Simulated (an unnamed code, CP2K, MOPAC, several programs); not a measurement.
Energy against volume for K₃FO (antiperovskite), at fixed shape and fractional coordinates, computed by several methods (PBE and r2SCAN, where shown, with plane waves in the unnamed code); the cell shown is that of r2SCAN. It is cubic, Pm-3m (No. 221); conventional cell a = 5.057 Å, 25.86 Å³ an atom. Around F lie 12 K at 3.58 Å; around O lie 6 K at 2.53 Å; around K lie 2 O at 2.53 Å and 4 F at 3.58 Å. The structure was generated, not taken from experiment, and needn't be the ground state; spin polarisation is off. Energies count from each curve's lowest point; fits are third-order Birch-Murnaghan.

```cif
data_structure
_symmetry_space_group_name_H-M 'P 1'
_symmetry_Int_Tables_number 1
_cell_length_a 5.0567
_cell_length_b 5.0567
_cell_length_c 5.0567
_cell_angle_alpha 90.000
_cell_angle_beta 90.000
_cell_angle_gamma 90.000
_cell_volume 129.30
loop_
_atom_site_label
_atom_site_type_symbol
_atom_site_fract_x
_atom_site_fract_y
_atom_site_fract_z
_atom_site_occupancy
F1 F 0.00000 0.00000 0.00000 1
O1 O 0.50000 0.50000 0.50000 1
K1 K 0.50000 0.50000 0.00000 1
K2 K 0.50000 0.00000 0.50000 1
K3 K 0.00000 0.50000 0.50000 1
```

**Question.** r2SCAN, on the shape of its own relaxed cell, gives
```
V (Å³/atom)  E (meV/atom)
     24.309          7.50
     25.084          1.79
     25.860          0.00
     26.636          1.50
     27.412          5.84
```
What equilibrium volume and bulk modulus follow?

**Answer.** V₀ = 25.87 Å³ an atom and B₀ = 23 GPa.

light PBE (260 eV, its own mesh), on the shape of the cell shown:
```tsv
V (Å³/atom)	E (meV/atom)
23.791	84.94
24.826	57.47
25.860	69.44
26.895	45.67
27.929	0.00
28.963	38.91
```
The points scatter about a smooth fit, as a low cutoff and a light mesh can make them, so no fit is quoted.

PM7 (MOPAC), on the shape of the cell shown, as a cluster of 40 atoms at the zone centre:
```tsv
V (Å³/atom)	E (meV/atom)
22.757	22.29
24.309	0.00
25.860	12.73
27.412	54.33
28.963	109.54
```
The points scatter about a smooth fit, so no fit is quoted.

PBE/SZV (CP2K), on the shape of the cell shown:
```tsv
V (Å³/atom)	E (meV/atom)
22.757	276.86
24.309	164.32
25.860	86.39
27.412	33.85
28.963	0.00
```
This method gives a far smaller gap than DFT in a full basis, or none.
The lowest point is an end point, so the minimum isn't bracketed.

PBE, on the shape of its own relaxed cell:

| V (Å³/atom) | E (meV/atom) |
| --- | --- |
| 25.369 | 6.93 |
| 26.178 | 1.75 |
| 26.988 | 0.00 |
| 27.798 | 1.42 |
| 28.607 | 5.44 |

V₀ = 27.01 Å³ an atom and B₀ = 20 GPa.

Wall time of the runs, where recorded: PBE single point in the unnamed code (11 runs, 5 atoms), 0.5 to 1.4 s each on 2 threads; r2SCAN single point in the unnamed code (5 runs, 5 atoms), 3.8 to 4 s each on 2 threads. They ran on Arm Neoverse V1. Each time covers all that its run computed. The hosts were shared with other jobs. The unnamed code was a development build.
